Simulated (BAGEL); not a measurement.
# GeHF (SMILES [F][GeH]): FCI/STO-3G (density fitting with qzvpp-jkfit)

What is the vertical singlet–triplet gap of GeHF at FCI/STO-3G (density fitting with qzvpp-jkfit)? 

The calculation is run with BAGEL 1.2.2.

6 further runs of the same task are left out: 6 that didn't finish.

### 1 Starting point

GeHF: 3 atoms, total charge 0, spin state singlet. As SMILES, `[F][GeH]`. The shape is that of a PBE0-D4/def2-TZVP optimisation.

Bond lengths: F1–Ge2 1.757 Å, Ge2–H3 1.609 Å. Angles: F1–Ge2–H3 94.2°.

### 2 The energy at FCI/STO-3G (density fitting with qzvpp-jkfit)

input.json reads:

```json
{ "bagel": [

{
  "title": "molecule",
  "basis": "sto-3g",
  "df_basis": "qzvpp-jkfit",
  "angstrom": true,
  "geometry": [
    { "atom": "F", "xyz": [    0.672100,    1.012600,    0.469700 ] },
    { "atom": "Ge", "xyz": [   -0.657900,    0.195200,   -0.335600 ] },
    { "atom": "H", "xyz": [   -0.025200,   -1.272700,   -0.147400 ] }
  ]
},
{
  "title": "hf"
},
{
  "title": "fci",
  "nstate": 1,
  "ncore": 10
}

]}
```

The run is started by

```
$ BAGEL_NUM_THREADS=1 BAGEL input.json > input.out
```

Standard output:

```text
* using 1 threads per process

  ===============================================================
  ===============================================================

  *** Geometry ***

  { "atom" : "F", "xyz" : [      1.270085,      1.913537,      0.887604 ] },
  { "atom" : "Ge", "xyz" : [     -1.243251,      0.368875,     -0.634192 ] },
  { "atom" : "H", "xyz" : [     -0.047621,     -2.405054,     -0.278546 ] },

  Number of auxiliary basis functions:      361

  Since a DF basis is specified, we compute 2- and 3-index integrals:
    o Being stored without compression. Storage requirement is 0.002 GB

  Number of basis functions:       24
  Number of electrons      :       42

    * METHOD: MOLECULE                             0.08

  *** RHF ***

  === Nuclear Repulsion ===
    99.2126403574

      * DIIS with orbital gradients will be used.

  === RHF iteration (sto-3g) ===
      0      -2150.25729670          0.01453695           0.01
      1      -2150.30828053          0.00588061           0.01
      2      -2150.31456902          0.00101001           0.01
      3      -2150.31509121          0.00031024           0.01
      4      -2150.31513918          0.00010247           0.01
      5      -2150.31514447          0.00001901           0.01
      6      -2150.31514466          0.00000336           0.01
      7      -2150.31514466          0.00000103           0.01
      8      -2150.31514466          0.00000030           0.01
      9      -2150.31514466          0.00000008           0.01
     10      -2150.31514466          0.00000002           0.01
     11      -2150.31514466          0.00000001           0.01
    * SCF iteration converged.

    * Permanent dipole moment:
           (    0.178782,     0.178284,     0.115431) a.u.

    * METHOD: HF                                   0.18

  ---------------------------
        FCI calculation
  ---------------------------

  Performs exactly the same way as Knowles & Handy 1984 CPL

  o alpha-beta strings
      length:           728
  o size of the space
      determinant space:  132496
      spin-adapted space: 41405

  o single displacement lists (alpha)
      length:         16016
  o single displacement lists (beta)
      length:         16016

     guess   0:   closed 11111111111...       open ..............

  === FCI iteration ===

      0  0     -2150.31514466     8.31e-04      0.27
      1  0     -2150.37792831     4.48e-04      0.27
      2  0     -2150.39046123     2.17e-04      0.27
      3  0     -2150.39360926     1.27e-04      0.27
      4  0     -2150.39438694     7.32e-05      0.27
      5  0     -2150.39473738     4.01e-05      0.27
      6  0     -2150.39481104     2.03e-05      0.27
      7  0     -2150.39482964     7.89e-06      0.27
      8  0     -2150.39483228     3.40e-06      0.27
      9  0     -2150.39483270     1.26e-06      0.27
     10  0     -2150.39483278     5.38e-07      0.27
     11  0     -2150.39483279     1.91e-07      0.27
     12  0     -2150.39483279     8.68e-08      0.27
     13  0     -2150.39483279     3.34e-08      0.27
     14  0     -2150.39483279     1.45e-08      0.28
     15  0     -2150.39483279     6.62e-09      0.28
     16  0     -2150.39483279     2.86e-09      0.28
     17  0     -2150.39483279     1.18e-09      0.27
     18  0     -2150.39483279     5.05e-10      0.28
     19  0     -2150.39483279     2.42e-10      0.28
    ** throwing out 1 trial vectors **
     20  0     -2150.39483279     1.03e-10      0.28
    ** throwing out 1 trial vectors **
     21  0 *   -2150.39483279     4.04e-11      0.26

     * ci vector, state   0, <S^2> = 0.0000
       22222222222...     0.9504657428
       22222222b22a..     0.0916262212
       22222222a22b..     0.0916262212
       2222222222.2..    -0.0855224505
       22222222.222..    -0.0666062007
       2222222222..2.    -0.0648076563

    * METHOD: FCI                                  6.07

  ===============================================================
```

Run time: 6.6 s. Hardware: 1 thread of Arm Neoverse V1, shared host; peak memory 0.3 GiB.

### 3 The triplet, same level

input.json reads:

```json
{ "bagel": [

{
  "title": "molecule",
  "basis": "sto-3g",
  "df_basis": "qzvpp-jkfit",
  "angstrom": true,
  "geometry": [
    { "atom": "F", "xyz": [       0.672100,       1.012600,       0.469700 ] },
    { "atom": "Ge", "xyz": [      -0.657900,       0.195200,      -0.335600 ] },
    { "atom": "H", "xyz": [      -0.025200,      -1.272700,      -0.147400 ] }
  ]
},

{
  "title": "hf"
},

{
  "title": "fci",
  "nstate": 1,
  "ncore": 10,
  "nspin": 2
}

]}
```

The run is started by

```
$ BAGEL_NUM_THREADS=1 BAGEL input.json > input.out
```

Standard output:

```text
* using 1 threads per process

  ===============================================================
  ===============================================================

  *** Geometry ***

  { "atom" : "F", "xyz" : [      1.270085,      1.913537,      0.887604 ] },
  { "atom" : "Ge", "xyz" : [     -1.243251,      0.368875,     -0.634192 ] },
  { "atom" : "H", "xyz" : [     -0.047621,     -2.405054,     -0.278546 ] },

  Number of auxiliary basis functions:      361

  Since a DF basis is specified, we compute 2- and 3-index integrals:
    o Being stored without compression. Storage requirement is 0.002 GB

  Number of basis functions:       24
  Number of electrons      :       42

    * METHOD: MOLECULE                             0.08

  *** RHF ***

  === Nuclear Repulsion ===
    99.2126403574

      * DIIS with orbital gradients will be used.

  === RHF iteration (sto-3g) ===
      0      -2150.25729670          0.01453695           0.01
      1      -2150.30828053          0.00588061           0.01
      2      -2150.31456902          0.00101001           0.01
      3      -2150.31509121          0.00031024           0.01
      4      -2150.31513918          0.00010247           0.01
      5      -2150.31514447          0.00001901           0.01
      6      -2150.31514466          0.00000336           0.01
      7      -2150.31514466          0.00000103           0.01
      8      -2150.31514466          0.00000030           0.01
      9      -2150.31514466          0.00000008           0.01
     10      -2150.31514466          0.00000002           0.01
     11      -2150.31514466          0.00000001           0.01
    * SCF iteration converged.

    * Permanent dipole moment:
           (    0.178782,     0.178284,     0.115431) a.u.

    * METHOD: HF                                   0.17

  ---------------------------
        FCI calculation
  ---------------------------

  Performs exactly the same way as Knowles & Handy 1984 CPL

  o alpha-beta strings
      length:          1092
  o size of the space
      determinant space:  91091
      spin-adapted space: 63063

  o single displacement lists (alpha)
      length:          3276
  o single displacement lists (beta)
      length:         50050

     guess   0:   closed 1111111111....       open ..........11..

  === FCI iteration ===

      0  0     -2150.25029624     9.63e-04      0.19
      1  0     -2150.30417660     5.34e-04      0.18
      2  0     -2150.31806977     2.31e-04      0.18
      3  0     -2150.32034464     1.16e-04      0.18
      4  0     -2150.32089125     6.31e-05      0.18
      5  0     -2150.32109018     3.60e-05      0.18
      6  0     -2150.32115168     2.56e-05      0.18
      7  0     -2150.32117870     1.38e-05      0.18
      8  0     -2150.32118605     7.50e-06      0.18
      9  0     -2150.32118832     3.62e-06      0.18
     10  0     -2150.32118888     1.67e-06      0.18
     11  0     -2150.32118899     8.10e-07      0.18
     12  0     -2150.32118902     4.20e-07      0.18
     13  0     -2150.32118903     1.88e-07      0.19
     14  0     -2150.32118903     8.42e-08      0.18
     15  0     -2150.32118903     3.52e-08      0.18
     16  0     -2150.32118903     1.49e-08      0.18
     17  0     -2150.32118903     6.28e-09      0.18
     18  0     -2150.32118903     2.75e-09      0.19
     19  0     -2150.32118903     1.19e-09      0.18
    ** throwing out 1 trial vectors **
     20  0     -2150.32118903     5.18e-10      0.19
    ** throwing out 1 trial vectors **
     21  0     -2150.32118903     2.24e-10      0.19
    ** throwing out 1 trial vectors **
     22  0     -2150.32118903     1.05e-10      0.18
    ** throwing out 1 trial vectors **
     23  0 *   -2150.32118903     5.01e-11      0.18

     * ci vector, state   0, <S^2> = 2.0000
       2222222222aa..    -0.9606349509
       2222222a222a..    -0.0719733336
       2222222a2b2a.a     0.0528030501
       2222222aa222..     0.0509241346

    * METHOD: FCI                                  4.45

  ===============================================================
```

Wall time 5.1 s (1 thread of Arm Neoverse V1, shared host); peak memory 0.22 GiB.

### 4 Outcome

Level: FCI/STO-3G (density fitting with qzvpp-jkfit), 10 core orbitals frozen.

| quantity | value |
| --- | --- |
| singlet: total energy | -2150.39483 Eh |
| triplet: total energy | -2150.32119 Eh |
| vertical energy of the triplet above the singlet | 2.004 eV |

**Reading.** At this shape the triplet lies 2.00 eV (193 kJ/mol) above the singlet. In a minimal basis such a difference can be off by several eV, whatever the method.
